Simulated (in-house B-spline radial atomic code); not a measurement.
# Fm⁶⁺: excited configurations

How much energy does it take to promote electrons of Fm⁶⁺ to other shells? Each configuration is solved by itself and compared with the reference.

Method: scalar-relativistic (spin-free one-electron X2C) BHandHLYP, spin-polarised, spherical density, exact exchange averaged over the configuration, Fermi nucleus, basis-set limit. Code: in-house B-spline radial atomic code version 1.

## (1) The atom as given

* element: fermium (Z = 100)
* charge: +6
* electrons: 94
* configuration: [Rn] 5f8
* Hamiltonian: scalar-relativistic (X2C)
* nucleus: Fermi, rms radius 5.885 fm

The outer shells:

[Rn] 5f8
```
[Rn] core
5f [↑↓][↑ ][↑ ][↑ ][↑ ][↑ ][↑ ]
```

Where spins are not typed, each open shell is filled with up spins first.

Settings, as recorded:

```ini
Z = 100
electrons = 94.0
configuration = [Rn] 5f8
hamiltonian = x2c
method = bhandhlyp
spin_polarised = True
nucleus = fermi
rms_radius = 5.885171946257791
mass_number = 257
atomic_mass = 257.095105419
speed_of_light = 137.035999084
exact_exchange = averaged over the configuration
```

From the earlier run of the reference: total energy -34733.945528 hartree. Levels, eight at most:

| orbital | occupation | energy (eV) | <r> (bohr) |
| --- | --- | --- | --- |
| 5d up | 5 | -239.40 | 0.7377 |
| 5d down | 5 | -230.63 | 0.7354 |
| 6s up | 1 | -148.17 | 1.194 |
| 6s down | 1 | -143.83 | 1.207 |
| 6p up | 3 | -105.12 | 1.413 |
| 6p down | 3 | -102.10 | 1.435 |
| 5f up | 7 | -95.948 | 0.9572 |
| 5f down | 1 | -90.670 | 0.9707 |

## (2) [Xe] 4f14 5d10 5f8 6s2 6p5 6d1

Settings: those of step 1 with these lines changed.

```diff
@@ -2,3 +2,3 @@
 electrons = 94.0
-configuration = [Rn] 5f8
+configuration = [Xe] 4f14 5d10 5f8 6s2 6p5 6d1
 hamiltonian = x2c
```

Run with:

```
> python run_scf.py task.json out
```

One command runs all members of the session, one after another, from task.json.

From the run's result record (rounded, not every field):

```text
{
  "status": "converged",
  "iterations": 10,
  "energy [hartree]": {"total": -34732.6420222, "kinetic": 44768.8906013, "nuclear": -91478.3443704, "coulomb": 12542.5221499, "exact_exchange": -278.278679798, "xc": -287.431723235},
  "orbitals [hartree, bohr; first row names the columns]": [
    ["name", "occ", "eps", "<r>"],
    ["1s up", 1.0, -5234.8286, 0.011003],
    ["1s down", 1.0, -5234.8252, 0.011003],
    ["2s up", 1.0, -1017.3065, 0.049176],
    ["2s down", 1.0, -1017.3006, 0.049176],
    ["2p up", 3.0, -827.57079, 0.047117],
    ["2p down", 3.0, -827.56307, 0.047116],
    ["3s up", 1.0, -267.88332, 0.12928],
    ["3s down", 1.0, -267.82466, 0.12927],
    ["3p up", 3.0, -215.7331, 0.13485],
    ["3p down", 3.0, -215.6659, 0.13484],
    ["3d up", 5.0, -172.25166, 0.12459],
    ["3d down", 5.0, -172.1845, 0.12456],
    ["4s up", 1.0, -74.877262, 0.27907],
    ["4s down", 1.0, -74.836887, 0.27911],
    ["4p up", 3.0, -57.68294, 0.30237],
    ["4p down", 3.0, -57.646682, 0.30236],
    ["4d up", 5.0, -41.17613, 0.31442],
    ["4d down", 5.0, -41.135819, 0.31431],
    ["5s up", 1.0, -20.21861, 0.56917],
    ["5s down", 1.0, -20.021052, 0.56736],
    ["5p up", 3.0, -14.632341, 0.63956],
    ["5p down", 3.0, -14.378102, 0.63758],
    ["4f up", 7.0, -25.043894, 0.30443],
    ["4f down", 7.0, -24.965422, 0.3046],
    ["5d up", 5.0, -8.9055338, 0.73744],
    ["5d down", 5.0, -8.5663599, 0.73413],
    ["5f up", 7.0, -3.6285456, 0.95515],
    ["5f down", 1.0, -3.4084516, 0.9617],
    ["6s up", 1.0, -5.5512464, 1.1923],
    ["6s down", 1.0, -5.2879218, 1.1989],
    ["6p up", 3.0, -3.9683762, 1.4068],
    ["6p down", 2.0, -3.7727666, 1.427],
    ["6d up", 1.0, -2.4658827, 1.8217]
  ],
  "sum_r [bohr^k]": {"-1": 974.083, "1": 43.75654, "2": 39.98363},
  "energy_minus_base [hartree]": 1.30350594
}
```

Wall time 0.27 s (1 thread, shared host).

energy_minus_base is the energy less that of the reference run.

## (3) Configuration [Xe] 4f13 5d10 5f8 6s2 6p6 7s1

Settings: those of step 2 with these lines changed.

```diff
@@ -2,3 +2,3 @@
 electrons = 94.0
-configuration = [Xe] 4f14 5d10 5f8 6s2 6p5 6d1
+configuration = [Xe] 4f13 5d10 5f8 6s2 6p6 7s1
 hamiltonian = x2c
```

From the record:

```text
{
  "status": "converged",
  "iterations": 10,
  "energy [hartree]": {"total": -34711.2807996, "kinetic": 44753.356692, "nuclear": -91352.1671447, "coulomb": 12450.573687, "exact_exchange": -276.648652942, "xc": -286.39538102},
  "orbitals [hartree, bohr; first row names the columns]": [
    ["name", "occ", "eps", "<r>"],
    ["1s up", 1.0, -5236.1335, 0.011003],
    ["1s down", 1.0, -5236.1306, 0.011003],
    ["2s up", 1.0, -1018.719, 0.049179],
    ["2s down", 1.0, -1018.7114, 0.049178],
    ["2p up", 3.0, -828.97722, 0.04712],
    ["2p down", 3.0, -828.97047, 0.047119],
    ["3s up", 1.0, -269.42419, 0.12929],
    ["3s down", 1.0, -269.29037, 0.12925],
    ["3p up", 3.0, -217.27116, 0.13485],
    ["3p down", 3.0, -217.11764, 0.1348],
    ["3d up", 5.0, -173.78695, 0.12459],
    ["3d down", 5.0, -173.63164, 0.12451],
    ["4s up", 1.0, -76.163163, 0.27839],
    ["4s down", 1.0, -76.008154, 0.27848],
    ["4p up", 3.0, -58.896631, 0.30135],
    ["4p down", 3.0, -58.749417, 0.30142],
    ["4d up", 5.0, -42.356504, 0.31282],
    ["4d down", 5.0, -42.183824, 0.31288],
    ["5s up", 1.0, -20.858864, 0.56442],
    ["5s down", 1.0, -20.632641, 0.56292],
    ["5p up", 3.0, -15.181009, 0.63292],
    ["5p down", 3.0, -14.906059, 0.63098],
    ["4f up", 7.0, -26.28661, 0.30168],
    ["4f down", 6.0, -26.104208, 0.30209],
    ["5d up", 5.0, -9.3640939, 0.72536],
    ["5d down", 5.0, -9.0071032, 0.72413],
    ["5f up", 7.0, -3.9593751, 0.91549],
    ["5f down", 1.0, -3.7395216, 0.92857],
    ["6s up", 1.0, -5.7612711, 1.1682],
    ["6s down", 1.0, -5.5861799, 1.1832],
    ["6p up", 3.0, -4.1069204, 1.3805],
    ["6p down", 3.0, -3.9867759, 1.3967],
    ["7s up", 1.0, -2.2385158, 2.3801]
  ],
  "sum_r [bohr^k]": {"-1": 972.8313, "1": 44.70078, "2": 43.03775},
  "energy_minus_base [hartree]": 22.6647286
}
```

It took 0.24 s on 1 thread, shared host.

## (4) Configuration [Xe] 4f13 5d10 5f9 6s2 6p6

Settings: those of step 3 with these lines changed.

```diff
@@ -2,3 +2,3 @@
 electrons = 94.0
-configuration = [Xe] 4f13 5d10 5f8 6s2 6p6 7s1
+configuration = [Xe] 4f13 5d10 5f9 6s2 6p6
 hamiltonian = x2c
```

From the record:

```text
{
  "status": "converged",
  "iterations": 10,
  "energy [hartree]": {"total": -34712.5360725, "kinetic": 44752.8040715, "nuclear": -91387.3206011, "coulomb": 12485.4166261, "exact_exchange": -276.748557413, "xc": -286.687611661},
  "orbitals [hartree, bohr; first row names the columns]": [
    ["name", "occ", "eps", "<r>"],
    ["1s up", 1.0, -5235.7638, 0.011003],
    ["1s down", 1.0, -5235.7639, 0.011003],
    ["2s up", 1.0, -1018.3261, 0.049178],
    ["2s down", 1.0, -1018.321, 0.049178],
    ["2p up", 3.0, -828.58621, 0.047119],
    ["2p down", 3.0, -828.58075, 0.047118],
    ["3s up", 1.0, -269.00565, 0.12928],
    ["3s down", 1.0, -268.88598, 0.12925],
    ["3p up", 3.0, -216.85344, 0.13484],
    ["3p down", 3.0, -216.71445, 0.1348],
    ["3d up", 5.0, -173.37033, 0.12458],
    ["3d down", 5.0, -173.22942, 0.12452],
    ["4s up", 1.0, -75.753401, 0.27842],
    ["4s down", 1.0, -75.608478, 0.2785],
    ["4p up", 3.0, -58.490685, 0.30136],
    ["4p down", 3.0, -58.351128, 0.30144],
    ["4d up", 5.0, -41.951306, 0.31284],
    ["4d down", 5.0, -41.787155, 0.31293],
    ["5s up", 1.0, -20.451702, 0.56489],
    ["5s down", 1.0, -20.268489, 0.56364],
    ["5p up", 3.0, -14.784014, 0.63382],
    ["5p down", 3.0, -14.559856, 0.63231],
    ["4f up", 7.0, -25.876634, 0.30176],
    ["4f down", 6.0, -25.710886, 0.30211],
    ["5d up", 5.0, -8.9832894, 0.7283],
    ["5d down", 5.0, -8.6918619, 0.72732],
    ["5f up", 7.0, -3.6241225, 0.9343],
    ["5f down", 2.0, -3.4458325, 0.94753],
    ["6s up", 1.0, -5.4809446, 1.1857],
    ["6s down", 1.0, -5.3460816, 1.1972],
    ["6p up", 3.0, -3.8842641, 1.4042],
    ["6p down", 3.0, -3.7917205, 1.4228]
  ],
  "sum_r [bohr^k]": {"-1": 973.1774, "1": 43.63928, "2": 38.83067},
  "energy_minus_base [hartree]": 21.4094556
}
```

Wall time 0.27 s (1 thread, shared host).

Radial density 4πr²n(r) and radial functions P(r) = rR(r):

| r (bohr) | 4πr²n | 4f down | 5f down |
| --- | --- | --- | --- |
| 0.00139 | 79.66 | 0.0000 | 0.0000 |
| 0.00214 | 110.9 | 0.0000 | 0.0000 |
| 0.00329 | 142.3 | 0.0000 | 0.0000 |
| 0.00506 | 162.1 | 0.0001 | 0.0000 |
| 0.00778 | 157.3 | 0.0003 | 0.0001 |
| 0.0120 | 134.0 | 0.0013 | 0.0005 |
| 0.0184 | 136.0 | 0.0056 | 0.0023 |
| 0.0283 | 185.6 | 0.0233 | 0.0097 |
| 0.0436 | 193.9 | 0.0886 | 0.0367 |
| 0.0671 | 158.3 | 0.2891 | 0.1185 |
| 0.103 | 196.9 | 0.7560 | 0.3026 |
| 0.159 | 135.4 | 1.4790 | 0.5508 |
| 0.244 | 144.4 | 1.9211 | 0.5494 |
| 0.376 | 80.16 | 1.4735 | -0.0581 |
| 0.578 | 52.90 | 0.5655 | -0.9018 |
| 0.889 | 31.01 | 0.0856 | -1.0960 |
| 1.37 | 12.65 | 0.0036 | -0.6430 |
| 2.10 | 1.890 | 0.0000 | -0.1960 |
| 3.24 | 0.03077 | 0.0000 | -0.0231 |
| 4.98 | 1.710e-05 | 0.0000 | -0.0006 |

On the record's full grid the radial density has clear maxima near r = 0.0063, 0.035, 0.10, 0.24 bohr.

X-ray form factor of the spherical density:

| sinθ/λ (1/Å) | f (electrons) |
| --- | --- |
| 0 | 94.000 |
| 0.1 | 91.253 |
| 0.2 | 84.218 |
| 0.3 | 75.469 |
| 0.4 | 67.123 |
| 0.6 | 54.284 |
| 0.8 | 45.453 |
| 1 | 38.936 |
| 1.4 | 29.749 |
| 1.8 | 23.084 |
| 2.5 | 15.912 |
| 4 | 10.265 |
| 6 | 5.876 |

## (5) Run with [Rn] 5f7 6f1

Settings: those of step 4 with these lines changed.

```diff
@@ -2,3 +2,3 @@
 electrons = 94.0
-configuration = [Xe] 4f13 5d10 5f9 6s2 6p6
+configuration = [Rn] 5f7 6f1
 hamiltonian = x2c
```

From the record:

```text
{
  "status": "converged",
  "iterations": 10,
  "energy [hartree]": {"total": -34731.9650861, "kinetic": 44769.6414265, "nuclear": -91449.5289329, "coulomb": 12513.578286, "exact_exchange": -278.482573619, "xc": -287.173292078},
  "orbitals [hartree, bohr; first row names the columns]": [
    ["name", "occ", "eps", "<r>"],
    ["1s up", 1.0, -5235.1239, 0.011003],
    ["1s down", 1.0, -5235.1242, 0.011003],
    ["2s up", 1.0, -1017.631, 0.049177],
    ["2s down", 1.0, -1017.6287, 0.049176],
    ["2p up", 3.0, -827.89361, 0.047117],
    ["2p down", 3.0, -827.89107, 0.047117],
    ["3s up", 1.0, -268.23297, 0.12929],
    ["3s down", 1.0, -268.16527, 0.12927],
    ["3p up", 3.0, -216.08292, 0.13485],
    ["3p down", 3.0, -216.00598, 0.13484],
    ["3d up", 5.0, -172.60084, 0.12459],
    ["3d down", 5.0, -172.52307, 0.12456],
    ["4s up", 1.0, -75.216852, 0.27905],
    ["4s down", 1.0, -75.176306, 0.2791],
    ["4p up", 3.0, -58.020525, 0.30235],
    ["4p down", 3.0, -57.985403, 0.30233],
    ["4d up", 5.0, -41.512865, 0.31441],
    ["4d down", 5.0, -41.47131, 0.31427],
    ["5s up", 1.0, -20.553185, 0.56889],
    ["5s down", 1.0, -20.334555, 0.56655],
    ["5p up", 3.0, -14.961054, 0.63875],
    ["5p down", 3.0, -14.674029, 0.63592],
    ["4f up", 7.0, -25.386833, 0.30435],
    ["4f down", 7.0, -25.29623, 0.30456],
    ["5d up", 5.0, -9.2197322, 0.73454],
    ["5d down", 5.0, -8.8311363, 0.73213],
    ["6s up", 1.0, -5.7551247, 1.178],
    ["6s down", 1.0, -5.5672729, 1.1919],
    ["6p up", 3.0, -4.1197693, 1.3846],
    ["6p down", 3.0, -3.9864786, 1.4071],
    ["5f up", 7.0, -3.8997487, 0.93593],
    ["6f up", 1.0, -1.4101156, 2.7718]
  ],
  "sum_r [bohr^k]": {"-1": 973.7954, "1": 44.85544, "2": 45.16888},
  "energy_minus_base [hartree]": 1.98044207
}
```

Run time: 0.23 s. Hardware: 1 thread, shared host.

## (6) [Rn] 5f7 7p1

Settings: those of step 5 with these lines changed.

```diff
@@ -2,3 +2,3 @@
 electrons = 94.0
-configuration = [Rn] 5f7 6f1
+configuration = [Rn] 5f7 7p1
 hamiltonian = x2c
```

From the record:

```text
{
  "status": "converged",
  "iterations": 10,
  "energy [hartree]": {"total": -34732.3519151, "kinetic": 44770.2789199, "nuclear": -91450.0697864, "coulomb": 12513.1030726, "exact_exchange": -278.48949488, "xc": -287.174626391},
  "orbitals [hartree, bohr; first row names the columns]": [
    ["name", "occ", "eps", "<r>"],
    ["1s up", 1.0, -5235.1204, 0.011003],
    ["1s down", 1.0, -5235.1195, 0.011003],
    ["2s up", 1.0, -1017.6329, 0.049177],
    ["2s down", 1.0, -1017.63, 0.049176],
    ["2p up", 3.0, -827.89549, 0.047118],
    ["2p down", 3.0, -827.892, 0.047117],
    ["3s up", 1.0, -268.23898, 0.12929],
    ["3s down", 1.0, -268.17144, 0.12927],
    ["3p up", 3.0, -216.08901, 0.13485],
    ["3p down", 3.0, -216.01215, 0.13484],
    ["3d up", 5.0, -172.60638, 0.12459],
    ["3d down", 5.0, -172.52918, 0.12456],
    ["4s up", 1.0, -75.223501, 0.27905],
    ["4s down", 1.0, -75.182012, 0.2791],
    ["4p up", 3.0, -58.0272, 0.30235],
    ["4p down", 3.0, -57.990983, 0.30233],
    ["4d up", 5.0, -41.518937, 0.31441],
    ["4d down", 5.0, -41.476954, 0.31427],
    ["5s up", 1.0, -20.559536, 0.56884],
    ["5s down", 1.0, -20.340466, 0.56654],
    ["5p up", 3.0, -14.966492, 0.6387],
    ["5p down", 3.0, -14.679672, 0.63588],
    ["4f up", 7.0, -25.39252, 0.30435],
    ["4f down", 7.0, -25.302414, 0.30456],
    ["5d up", 5.0, -9.2237824, 0.73465],
    ["5d down", 5.0, -8.8362192, 0.73206],
    ["6s up", 1.0, -5.7663206, 1.1769],
    ["6s down", 1.0, -5.5716874, 1.1923],
    ["6p up", 3.0, -4.1283185, 1.3831],
    ["6p down", 3.0, -3.9925378, 1.4076],
    ["5f up", 7.0, -3.9037466, 0.93615],
    ["7p up", 1.0, -1.7997305, 2.8133]
  ],
  "sum_r [bohr^k]": {"-1": 973.8008, "1": 44.89476, "2": 45.32133},
  "energy_minus_base [hartree]": 1.59361306
}
```

It took 0.25 s on 1 thread, shared host.

## (7) Run with [Xe] 4f14 5d10 5f8 6s2 6p5 7p1

Settings: those of step 6 with these lines changed.

```diff
@@ -2,3 +2,3 @@
 electrons = 94.0
-configuration = [Rn] 5f7 7p1
+configuration = [Xe] 4f14 5d10 5f8 6s2 6p5 7p1
 hamiltonian = x2c
```

From the record:

```text
{
  "status": "converged",
  "iterations": 10,
  "energy [hartree]": {"total": -34731.9277316, "kinetic": 44768.4965027, "nuclear": -91462.9600001, "coulomb": 12528.0173053, "exact_exchange": -278.17876342, "xc": -287.302776138},
  "orbitals [hartree, bohr; first row names the columns]": [
    ["name", "occ", "eps", "<r>"],
    ["1s up", 1.0, -5234.9858, 0.011003],
    ["1s down", 1.0, -5234.9811, 0.011003],
    ["2s up", 1.0, -1017.4674, 0.049176],
    ["2s down", 1.0, -1017.4632, 0.049176],
    ["2p up", 3.0, -827.73186, 0.047117],
    ["2p down", 3.0, -827.72535, 0.047116],
    ["3s up", 1.0, -268.04257, 0.12928],
    ["3s down", 1.0, -267.98339, 0.12927],
    ["3p up", 3.0, -215.89235, 0.13485],
    ["3p down", 3.0, -215.82449, 0.13484],
    ["3d up", 5.0, -172.41045, 0.12459],
    ["3d down", 5.0, -172.34411, 0.12456],
    ["4s up", 1.0, -75.034423, 0.27907],
    ["4s down", 1.0, -74.9943, 0.27911],
    ["4p up", 3.0, -57.84002, 0.30236],
    ["4p down", 3.0, -57.803848, 0.30236],
    ["4d up", 5.0, -41.331795, 0.31443],
    ["4d down", 5.0, -41.293018, 0.3143],
    ["5s up", 1.0, -20.372249, 0.56914],
    ["5s down", 1.0, -20.17629, 0.56732],
    ["5p up", 3.0, -14.785373, 0.63957],
    ["5p down", 3.0, -14.532494, 0.63753],
    ["4f up", 7.0, -25.200382, 0.30441],
    ["4f down", 7.0, -25.122333, 0.30459],
    ["5d up", 5.0, -9.0571765, 0.73739],
    ["5d down", 5.0, -8.7198225, 0.73402],
    ["5f up", 7.0, -3.7754088, 0.94991],
    ["5f down", 1.0, -3.5593999, 0.95916],
    ["6s up", 1.0, -5.6893981, 1.1856],
    ["6s down", 1.0, -5.4370475, 1.1965],
    ["6p up", 3.0, -4.0797197, 1.3945],
    ["6p down", 2.0, -3.9136752, 1.4192],
    ["7p up", 1.0, -1.7883182, 2.829]
  ],
  "sum_r [bohr^k]": {"-1": 973.9294, "1": 44.66164, "2": 44.7867},
  "energy_minus_base [hartree]": 2.01779654
}
```

Run time: 0.28 s. Hardware: 1 thread, shared host.

## (8) The excitation energies

| net move | configuration | 2|M_S|+1 | energy above the reference (eV) | largest <r> (bohr) |
| --- | --- | --- | --- | --- |
| 6p → 6d | [Xe] 4f14 5d10 5f8 6s2 6p5 6d1 | 9 | 35.470 | 1.82 |
| 5f → 7p | [Rn] 5f7 7p1 | 9 | 43.364 | 2.81 |
| 5f → 6f | [Rn] 5f7 6f1 | 9 | 53.891 | 2.77 |
| 6p → 7p | [Xe] 4f14 5d10 5f8 6s2 6p5 7p1 | 9 | 54.907 | 2.83 |
| 4f → 5f | [Xe] 4f13 5d10 5f9 6s2 6p6 | 7 | 582.58 | 1.42 |
| 4f → 7s | [Xe] 4f13 5d10 5f8 6s2 6p6 7s1 | 9 | 616.74 | 2.38 |

**Reading.** The lowest of them is 6p → 6d at 35.470 eV and the highest 4f → 7s at 616.74 eV. 2 of them lie more than 60 % above minus the reference's highest level (90.670 eV), in the range where a state can decay by emitting an electron. Two partly filled shells share a symmetry and can mix in the average, which may lower the energy, for: 4f → 5f; 4f → 7s. The reference has 2|M_S|+1 = 7; 5 of the configurations differ from it in spin. These are spherical averages at the typed spins, not spectroscopic levels.
